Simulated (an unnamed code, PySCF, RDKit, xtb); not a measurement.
# Isomers of C4H6O2S, a sample narrowed down

Which of a sample of isomers of C4H6O2S is the most stable in the gas at 298.15 K, and what are its properties? The sample is small against all isomers, and the most stable one of this formula need not be in it.

Plan: many cheap relaxations first (GFN2-xTB), then density-functional screening, relaxation at PBE0-D3(BJ)/def2-SVP, vibrations (at GFN2-xTB) and a final energy. The numbers are computed, not measured.

### Step 1. Candidates

Isomers were taken from a list of plausible structures; this is a sample, not all of them. That gives 14 candidates.

```csv
label,SMILES,spin
c222,COCOC=C=S,singlet
c255,CS/C=C\OC=O,singlet
c431,O=CO[C@@H]1C[C@@H]1S,singlet
c450,CSCOC=C=O,singlet
c555,O=[SH](=O)C=C1CC1,singlet
c587,CSCC(=O)C=O,singlet
c640,C[C@@H]1C(=O)C[S@@]1=O,singlet
c641,C#CCS(C)(=O)=O,singlet
c662,C=C/C=C/O[SH]=O,singlet
c677,C[S@](=O)C1=COC1,singlet
c712,CS/C=C/C(=O)O,singlet
c729,O=[S@@]1C=CCOC1,singlet
c747,C=C([SH]=O)C(C)=O,singlet
c955,CC(=O)O[C@@H]1CS1,singlet
```

Candidates are built by distance geometry, with a force field where one applies, in up to four conformers (letters a to d).

### Step 2. Search with GFN2-xTB

All 33 starts are relaxed the same way. One of them, c641a (taken from a list of plausible isomers, embedded by distance geometry and MMFF94), in full:

start.xyz

```xyz
13
c641a
C     -1.745628    -0.533171    -1.835565
C     -1.276380     0.576042    -1.762155
C     -0.697723     1.890575    -1.677323
C      1.862957     0.623588    -2.071157
O      1.639121     3.077303    -1.142812
O      0.933944     1.143113     0.330871
S      0.980566     1.750175    -0.986636
H     -2.252965    -1.506753    -1.896965
H     -1.248670     2.554172    -1.038393
H     -0.547178     2.348622    -2.666036
H      1.389150    -0.411070    -1.911950
H      2.933648     0.608721    -1.749220
H      1.740224     0.996565    -3.090897
```

The run is started by

```bash
xtb start.xyz --gfn 2 --opt
```

The log of the run, shortened:

```text
* xtb version 6.7.1
[...]
          :  # basis functions                  40          :
[...]
          :  # electrons                        40          :
[...]
          :  Hamiltonian                  GFN2-xTB          :
[...]
          :  net charge                          0          :
          :  unpaired electrons                  0          :
[...]
   *** convergence criteria satisfied after 12 iterations ***
[...]
   *** GEOMETRY OPTIMIZATION CONVERGED AFTER 13 ITERATIONS ***
[...]
   *** convergence criteria satisfied after 3 iterations ***
[...]
         ::                     SUMMARY                     ::
         :::::::::::::::::::::::::::::::::::::::::::::::::::::
         :: total energy             -22.901749576301 Eh    ::
         :: gradient norm              0.000676953309 Eh/a0 ::
         :: HOMO-LUMO gap              5.826203847923 eV    ::
         ::.................................................::
         :: SCC energy               -23.210880405964 Eh    ::
         :: -> isotropic ES            0.064112699437 Eh    ::
         :: -> anisotropic ES         -0.004369679258 Eh    ::
         :: -> anisotropic XC          0.011065844446 Eh    ::
         :: -> dispersion             -0.009881455006 Eh    ::
         :: repulsion energy           0.309130829663 Eh    ::
         :: add. restraining           0.000000000000 Eh    ::
         :: total charge              -0.000000000000 e     ::
         :::::::::::::::::::::::::::::::::::::::::::::::::::::
[...]
        20        2.0000           -0.4141714             -11.2702 (HOMO)
        21                         -0.2000623              -5.4440 (LUMO)
[...]
     #   Z          covCN         q      C6AA      α(0)
     1   6          1.909    -0.099    33.844     9.395
     2   6          2.035    -0.024    31.628     9.083
     3   6          3.797    -0.121    22.824     6.803
     4   6          3.746    -0.198    24.469     7.056
     5   8          0.860    -0.545    24.807     6.678
     6   8          0.860    -0.538    24.649     6.656
     7  16          3.731     0.987   107.014    17.411
     8   1          0.928     0.095     1.827     2.114
     9   1          0.925     0.099     1.795     2.095
    10   1          0.925     0.084     1.934     2.175
    11   1          0.926     0.084     1.940     2.178
    12   1          0.926     0.095     1.831     2.116
    13   1          0.926     0.080     1.976     2.198
[...]
     #   Z sym  total        # sym  WBO       # sym  WBO       # sym  WBO
 ---------------------------------------------------------------------------
     1   6      3.972 --     2      2.869     8      0.969
     2   6      3.980 --     1      2.869     3      1.084
     3   6      3.988 --     2      1.084    10      0.952     9      0.943
                             7      0.733
     4   6      3.980 --    13      0.982    11      0.979    12      0.974
                             7      0.781
     5   8      1.954 --     7      1.656     6      0.114
     6   8      1.963 --     7      1.666     5      0.114
     7  16      4.911 --     6      1.666     5      1.656     4      0.781
                             3      0.733
     8   1      0.991 --     1      0.969
     9   1      0.990 --     3      0.943
    10   1      0.993 --     3      0.952
[...]
molecular dipole:
                 x           y           z       tot (Debye)
 q only:       -0.626      -0.922      -1.443
   full:       -0.671      -0.981      -1.570       5.005
molecular quadrupole (traceless):
[...]
          | TOTAL ENERGY              -22.901749576301 Eh   |
          | GRADIENT NORM               0.000676953309 Eh/α |
          | HOMO-LUMO GAP               5.826203847923 eV   |
           -------------------------------------------------
[...]
```

### Step 3. The minima found

33 of the 33 relaxations converged. 33 distinct structures remain, the lowest 22 here:

```
label  start            SMILES after     spin  energy (kcal/mol)
c955a  drawn       CC(=O)O[C@@H]1CS1  singlet                0.0
c712a  drawn           CS/C=C/C(=O)O  singlet                6.4
c712b  drawn           CS/C=C/C(=O)O  singlet                7.3
c431a  drawn    O=CO[C@@H]1C[C@@H]1S  singlet               14.2
c255b  drawn             CS/C=C\OC=O  singlet               16.7
c255a  drawn             CS/C=C\OC=O  singlet               16.8
c640a  drawn  C[C@@H]1C(=O)C[S@@]1=O  singlet               18.3
c587b  drawn             CSCC(=O)C=O  singlet               29.9
c587c  drawn             CSCC(=O)C=O  singlet               31.1
c729a  drawn         O=[S@@]1C=CCOC1  singlet               32.3
c587a  drawn             CSCC(=O)C=O  singlet               33.5
c450a  drawn               CSCOC=C=O  singlet               37.2
c450c  drawn               CSCOC=C=O  singlet               38.4
c662d  drawn         C=C/C=C/O[SH]=O  singlet               38.7
c450b  drawn               CSCOC=C=O  singlet               40.4
c662b  drawn         C=C/C=C/O[SH]=O  singlet               40.4
c662a  drawn         C=C/C=C/O[SH]=O  singlet               40.7
c662c  drawn         C=C/C=C/O[SH]=O  singlet               40.9
c222a  drawn               COCOC=C=S  singlet               41.8
c747a  drawn       C=C([SH]=O)C(C)=O  singlet               42.1
c450d  drawn               CSCOC=C=O  singlet               42.1
c747d  drawn       C=C([SH]=O)C(C)=O  singlet               42.4
```

### Step 4. Single points on the low minima

A choice of the minima (the low ones first, few conformers of a pattern, up to a cap) and the lowest that fell apart get a single point at r2SCAN-D4/def2-SVP on the tight-binding geometry, and one at HF/STO-3G for comparison. The lowest singlets are also tried as triplets at the same geometry (label ending in t). The first, c955a:

input.yaml

```yaml
crystal:
  periodic: [false, false, false]
  atoms:
    - {symbol: C, position_ang: [-2.589838, -1.207197, 0.072636]}
    - {symbol: C, position_ang: [-2.364069, 0.268360, -0.071069]}
    - {symbol: C, position_ang: [-0.648047, 1.851805, -0.341920]}
    - {symbol: C, position_ang: [0.712684, 2.117017, -0.851970]}
    - {symbol: O, position_ang: [-3.201662, 1.123291, -0.024565]}
    - {symbol: O, position_ang: [-1.048704, 0.524616, -0.269677]}
    - {symbol: S, position_ang: [0.521274, 2.412153, 0.916884]}
    - {symbol: H, position_ang: [-3.614352, -1.448678, -0.193389]}
    - {symbol: H, position_ang: [-2.423974, -1.479089, 1.114052]}
    - {symbol: H, position_ang: [-1.886486, -1.758250, -0.544172]}
    - {symbol: H, position_ang: [-1.464427, 2.538619, -0.549098]}
    - {symbol: H, position_ang: [0.876152, 2.997664, -1.457361]}
    - {symbol: H, position_ang: [1.321411, 1.260117, -1.106636]}
basis:
  gaussian: {orbitals: def2-SVP}
hamiltonian: {xc: {name: r2SCAN}, dispersion: d4}
scf: {lower_state_search: "off"}
```

The run is started by

```bash
dft run input.yaml --threads 4 --pin off --max-ram 7830MiB --events-out events.jsonl --progress --plain --runs-dir runs
```

The log of the run, shortened:

```text
Warning: RAYON_NUM_THREADS=4 ignored (pool sized by the plan → 4); use --threads N
Functional definition: r2SCAN
  name "r2SCAN"
[...]
1471 factors; their error is unknown
[...]
mean field -19159.98476756 eV, -704.1164531035 hartree, gradient 6.5e-6 eV, S^2 0.000000; 0 other end points of the search recorded, 0 dependent functions left out
reference -19159.98477726 eV, -704.1164534602 hartree; 31, 31 occupied and 101, 101 virtual orbitals, 1471 factors
Total energy: -19160.06180878 eV, -704.1192843163 hartree
Checks for a lower state left out: stability, starts, cluster_reference, orbital_swaps, neighbouring_geometries, increment
```

It took 1.8 s on 4 threads of Arm Neoverse V1, shared host; peak memory 0.17 GiB.

Relative energies in kcal/mol, each column from its lowest structure that stays in one piece:

```csv
label,SMILES,spin,GFN2-xTB,HF/STO-3G,r2SCAN-D4/def2-SVP
c712a,CS/C=C/C(=O)O,singlet,6.4,7.7,0.0
c712b,CS/C=C/C(=O)O,singlet,7.3,7.8,0.8
c955a,CC(=O)O[C@@H]1CS1,singlet,0.0,0.0,8.6
c255a,CS/C=C\OC=O,singlet,16.8,13.3,19.0
c255b,CS/C=C\OC=O,singlet,16.7,15.2,19.5
c587b,CSCC(=O)C=O,singlet,29.9,18.6,20.9
c431a,O=CO[C@@H]1C[C@@H]1S,singlet,14.2,18.8,25.8
c640a,C[C@@H]1C(=O)C[S@@]1=O,singlet,18.3,100.7,47.9
c712at,CS/C=C/C(=O)O,triplet,–,–,70.5
c955at,CC(=O)O[C@@H]1CS1,triplet,–,–,114.9
```

### Step 5. Refinement at PBE0-D3(BJ)/def2-SVP

3 candidates are relaxed at PBE0-D3(BJ)/def2-SVP (chosen among the lowest in one piece, one conformer a pattern). The first, c712a:

input.yaml

```yaml
crystal:
  periodic: [false, false, false]
  atoms:
    - {symbol: C, position_ang: [-1.613181, -0.909358, -2.616841]}
    - {symbol: C, position_ang: [0.057063, 1.053234, -1.754265]}
    - {symbol: C, position_ang: [0.629095, 2.213297, -1.407928]}
    - {symbol: C, position_ang: [1.980286, 2.224207, -0.858181]}
    - {symbol: O, position_ang: [2.677974, 1.253608, -0.673702]}
    - {symbol: O, position_ang: [2.393783, 3.470223, -0.562845]}
    - {symbol: S, position_ang: [-1.531294, 0.897602, -2.413342]}
    - {symbol: H, position_ang: [-0.832634, -1.232943, -3.298566]}
    - {symbol: H, position_ang: [-1.505246, -1.388056, -1.648514]}
    - {symbol: H, position_ang: [-2.588413, -1.134637, -3.035563]}
    - {symbol: H, position_ang: [0.602612, 0.129529, -1.624124]}
    - {symbol: H, position_ang: [0.134656, 3.164268, -1.514025]}
    - {symbol: H, position_ang: [3.292168, 3.441829, -0.200319]}
basis:
  gaussian:
    orbitals: def2-SVP
hamiltonian:
  xc: {name: PBE0}
  dispersion: d3bj
scf:
  lower_state_search: off
relax:
  f_tol: 0.006
```

The run is started by

```bash
dft run input.yaml --threads 4 --pin off --max-ram 7830MiB --events-out events.jsonl --progress --plain --runs-dir runs
```

The log of the run, shortened:

```text
Warning: RAYON_NUM_THREADS=4 ignored (pool sized by the plan → 4); use --threads N
[...]
Functional definition: PBE0
  name "PBE0"
[...]
1454 factors; integrals over basis functions are off by at most 3.1e-4 eV
[...]
mean field -19152.51613063 eV, -703.8419857590 hartree, gradient 4.6e-6 eV, S^2 0.000000; 0 other end points of the search recorded, 0 dependent functions left out
[...]
reference -19152.51615648 eV, -703.8419867089 hartree; 31, 31 occupied and 101, 101 virtual orbitals, 1454 factors
relax step   1: F+E_penalty+E_count = -19152.77646640 eV  Δ(F+E_penalty+E_count) = +0.000e0 eV  max|allowed force component| = 7.639e-1 eV/Å  Δτ_max = 0.0000 Å  (17 SCF iters, accepted)
[...]
relax step   6: F+E_penalty+E_count = -19152.81800506 eV  Δ(F+E_penalty+E_count) = -2.876e-5 eV  max|allowed force component| = 3.923e-2 eV/Å  Δτ_max = 0.0110 Å  (15 SCF iters, accepted)
[...]
Atom 4 at     2.663977     1.258313    -0.675144 Å, force    -0.000754     0.000173     0.000286 eV/Å
Atom 5 at     2.404905     3.476560    -0.561069 Å, force    -0.001304    -0.001537    -0.000841 eV/Å
Atom 6 at    -1.529619     0.883076    -2.412400 Å, force     0.003758     0.001218     0.001512 eV/Å
Atom 7 at    -0.835207    -1.263451    -3.312654 Å, force    -0.000465     0.000745     0.000071 eV/Å
Atom 8 at    -1.512482    -1.422716    -1.648830 Å, force    -0.000276     0.000316    -0.000059 eV/Å
Atom 9 at    -2.596297    -1.130074    -3.039384 Å, force    -0.000442    -0.000128    -0.000169 eV/Å
Atom 10 at     0.647940     0.160069    -1.599220 Å, force     0.000140    -0.000392    -0.000066 eV/Å
Atom 11 at     0.109004     3.204357    -1.520596 Å, force     0.000083    -0.001253     0.000041 eV/Å
Atom 12 at     3.301103     3.373344    -0.207476 Å, force     0.000608     0.000484     0.000149 eV/Å
Dipole moment:    -0.280642    -0.212212    -0.133570 e Å
Checks for a lower state left out: stability, starts, cluster_reference, orbital_swaps, neighbouring_geometries, increment
```

Wall time 13 s (4 threads of Arm Neoverse V1, shared host); peak memory 0.29 GiB.

Energy change by step (eV): 0.0000, -0.0332, -0.0409, -0.0415, -0.0415, -0.0415, -0.0417.

After the run. Bond lengths: C2–C3 1.346 Å, C3–C4 1.469 Å, C4–O5 1.209 Å, C4–O6 1.343 Å, C1–S7 1.806 Å, C2–S7 1.727 Å, C1–H8 1.099 Å, C1–H9 1.099 Å, C1–H10 1.098 Å, C2–H11 1.097 Å, C3–H12 1.092 Å, O6–H13 0.969 Å. Some angles: C2–C3–C4 118.6°, C3–C2–S7 125.1°, C3–C4–O5 125.8°, C3–C4–O6 111.9°, O5–C4–O6 122.3°, C1–S7–C2 101.0°, C2–C3–H12 123.1°, C4–C3–H12 118.3°, C3–C2–H11 117.6°, S7–C2–H11 117.3°.

### Step 6. After refinement

```csv
label,spin,r2SCAN-D4/def2-SVP (kcal/mol),"PBE0-D3(BJ)/def2-SVP, relaxed (kcal/mol)",time
c712a,singlet,0.0,0.0,13 s
c955a,singlet,8.6,6.7,41 s
c255a,singlet,19.0,18.7,11 s
```

c712a: Bond lengths: C2–C3 1.346 Å, C3–C4 1.469 Å, C4–O5 1.209 Å, C4–O6 1.343 Å, C1–S7 1.806 Å, C2–S7 1.727 Å, C1–H8 1.099 Å, C1–H9 1.099 Å, C1–H10 1.098 Å, C2–H11 1.097 Å, C3–H12 1.092 Å, O6–H13 0.969 Å. Some angles: C2–C3–C4 118.6°, C3–C2–S7 125.1°, C3–C4–O5 125.8°, C3–C4–O6 111.9°, O5–C4–O6 122.3°, C1–S7–C2 101.0°, C2–C3–H12 123.1°, C4–C3–H12 118.3°, C3–C2–H11 117.6°, S7–C2–H11 117.3°.

c955a: Bond lengths: C1–C2 1.497 Å, C3–C4 1.470 Å, C2–O5 1.198 Å, C2–O6 1.356 Å, C3–O6 1.390 Å, C3–S7 1.807 Å, C4–S7 1.816 Å, C1–H8 1.095 Å, C1–H9 1.100 Å, C1–H10 1.099 Å, C3–H11 1.094 Å, C4–H12 1.095 Å, C4–H13 1.095 Å. Some angles: C1–C2–O5 126.6°, C1–C2–O6 110.6°, O5–C2–O6 122.9°, C3–C4–S7 65.7°, C4–C3–O6 115.1°, C4–C3–S7 66.4°, O6–C3–S7 117.9°, C2–O6–C3 116.4°, C3–S7–C4 47.9°, C2–C1–H8 109.6°.

c255a: Bond lengths: C2–C3 1.336 Å, C3–O5 1.372 Å, C4–O5 1.343 Å, C4–O6 1.194 Å, C1–S7 1.805 Å, C2–S7 1.747 Å, C1–H8 1.099 Å, C1–H9 1.098 Å, C1–H10 1.099 Å, C2–H11 1.093 Å, C3–H12 1.091 Å, C4–H13 1.108 Å. Some angles: C2–C3–O5 119.7°, C3–C2–S7 124.2°, C3–O5–C4 118.5°, O5–C4–O6 125.7°, C1–S7–C2 99.9°, C2–C3–H12 124.4°, O5–C3–H12 115.9°, C3–C2–H11 118.2°, S7–C2–H11 117.5°, O5–C4–H13 108.6°.

### Step 7. Vibrations and thermal terms

The lowest few in one piece go on as finalists. In this search the thermal terms come from GFN2-xTB at its own nearest minimum. The first, c712a:

start.xyz

```xyz
13
c712a
C     -1.607429    -0.909564    -2.615729
C      0.054926     1.070699    -1.750976
C      0.617423     2.244356    -1.408235
C      1.978624     2.237835    -0.856503
O      2.663977     1.258313    -0.675144
O      2.404905     3.476560    -0.561069
S     -1.529619     0.883076    -2.412400
H     -0.835207    -1.263451    -3.312654
H     -1.512482    -1.422716    -1.648830
H     -2.596297    -1.130074    -3.039384
H      0.647940     0.160069    -1.599220
H      0.109004     3.204357    -1.520596
H      3.301103     3.373344    -0.207476
```

The run is started by

```bash
xtb start.xyz --gfn 2 --ohess tight
```

The log of the run, shortened:

```text
* xtb version 6.7.1
[...]
          :  # basis functions                  40          :
[...]
          :  # electrons                        40          :
[...]
          :  Hamiltonian                  GFN2-xTB          :
[...]
          :  net charge                          0          :
          :  unpaired electrons                  0          :
[...]
   *** convergence criteria satisfied after 12 iterations ***
[...]
   *** GEOMETRY OPTIMIZATION CONVERGED AFTER 7 ITERATIONS ***
[...]
   *** convergence criteria satisfied after 3 iterations ***
[...]
         ::                     SUMMARY                     ::
         :::::::::::::::::::::::::::::::::::::::::::::::::::::
         :: total energy             -22.979105668655 Eh    ::
         :: gradient norm              0.000125982363 Eh/a0 ::
         :: HOMO-LUMO gap              2.889332952801 eV    ::
         ::.................................................::
         :: SCC energy               -23.221121038888 Eh    ::
         :: -> isotropic ES            0.053265688282 Eh    ::
         :: -> anisotropic ES          0.000737158366 Eh    ::
         :: -> anisotropic XC          0.005945196736 Eh    ::
         :: -> dispersion             -0.008174327592 Eh    ::
         :: repulsion energy           0.242015370233 Eh    ::
         :: add. restraining           0.000000000000 Eh    ::
         :: total charge              -0.000000000000 e     ::
         :::::::::::::::::::::::::::::::::::::::::::::::::::::
[...]
        20        2.0000           -0.3831020             -10.4247 (HOMO)
        21                         -0.2769210              -7.5354 (LUMO)
[...]
molecular dipole:
                 x           y           z       tot (Debye)
 q only:       -0.800      -0.331      -0.356
   full:       -0.489      -0.476      -0.244       1.841
molecular quadrupole (traceless):
[...]
          | TOTAL ENERGY              -22.979105668655 Eh   |
          | TOTAL ENTHALPY            -22.876812819917 Eh   |
          | TOTAL FREE ENERGY         -22.919973897336 Eh   |
          | GRADIENT NORM               0.000126031208 Eh/α |
[...]
```

### Step 8. Zero-point energy and free-energy terms

As xtb prints them, at 298.15 K, with its own treatment of low modes:

```
label             SMILES     spin  lowest mode (cm⁻¹)  zero-point (kcal/mol)  G − E (kcal/mol)
c712a      CS/C=C/C(=O)O  singlet                  56                   58.3              37.1
c955a  CC(=O)O[C@@H]1CS1  singlet                  32                   59.0              38.1
c255a        CS/C=C\OC=O  singlet                  42                   57.9              36.6
```

### Step 9. Last filter: a higher level

Single points at CCSD(T)/def2-SVP + MP2/def2-TZVPP - MP2/def2-SVP on the refined geometries decide the order.

c712a, CCSD(T)/def2-SVP:

input.yaml

```yaml
crystal:
  periodic: [false, false, false]
  atoms:
    - {symbol: C, position_ang: [-1.607429, -0.909564, -2.615729]}
    - {symbol: C, position_ang: [0.054926, 1.070699, -1.750976]}
    - {symbol: C, position_ang: [0.617423, 2.244356, -1.408235]}
    - {symbol: C, position_ang: [1.978624, 2.237835, -0.856503]}
    - {symbol: O, position_ang: [2.663977, 1.258313, -0.675144]}
    - {symbol: O, position_ang: [2.404905, 3.476560, -0.561069]}
    - {symbol: S, position_ang: [-1.529619, 0.883076, -2.412400]}
    - {symbol: H, position_ang: [-0.835207, -1.263451, -3.312654]}
    - {symbol: H, position_ang: [-1.512482, -1.422716, -1.648830]}
    - {symbol: H, position_ang: [-2.596297, -1.130074, -3.039384]}
    - {symbol: H, position_ang: [0.647940, 0.160069, -1.599220]}
    - {symbol: H, position_ang: [0.109004, 3.204357, -1.520596]}
    - {symbol: H, position_ang: [3.301103, 3.373344, -0.207476]}
basis:
  gaussian:
    orbitals: def2-SVP
correlation:
  method: ccsd_t
  frozen_orbitals: {C: 1, O: 1, H: 0, S: 5}
```

The run is started by

```bash
dft run input.yaml --threads 4 --pin off --max-ram 7830MiB --events-out events.jsonl --progress --plain --runs-dir runs
```

The log of the run, shortened:

```text
Warning: RAYON_NUM_THREADS=4 ignored (pool sized by the plan → 4); use --threads N
Functional definition: HF
  name "HF"
[...]
1313 factors; integrals over basis functions are off by at most 1.2e-3 eV
[...]
mean field -19098.63209730 eV, -701.8617840581 hartree, gradient 1.7e-6 eV, S^2 0.000000; 0 other end points of the search recorded, 0 dependent functions left out
11 core orbitals not correlated: weight in the atoms' cores, before any rotation towards them, 1.000 or more for the frozen orbitals, at most 0.000 for the correlated occupied ones
reference -19098.63209730 eV, -701.8617840581 hartree; 20, 20 occupied and 101, 101 virtual orbitals, 1313 factors
second order -27.90807719 eV of doubles, -0.00000000 eV of singles
cycle   1  -28.32009559 eV  change   -4.1e-1 eV  update   1.4e-1
[...]
cycle  10  -29.29107315 eV  change   -3.1e-5 eV  update   3.0e-5
perturbative correction -1.01569157 eV, -0.0373259766 hartree
Total energy: -19128.93886202 eV, -702.9755371186 hartree
```

Run time: 22 s. Hardware: 4 threads of Arm Neoverse V1, shared host; peak memory 0.95 GiB.

(Part 1 of 2 ends here.)
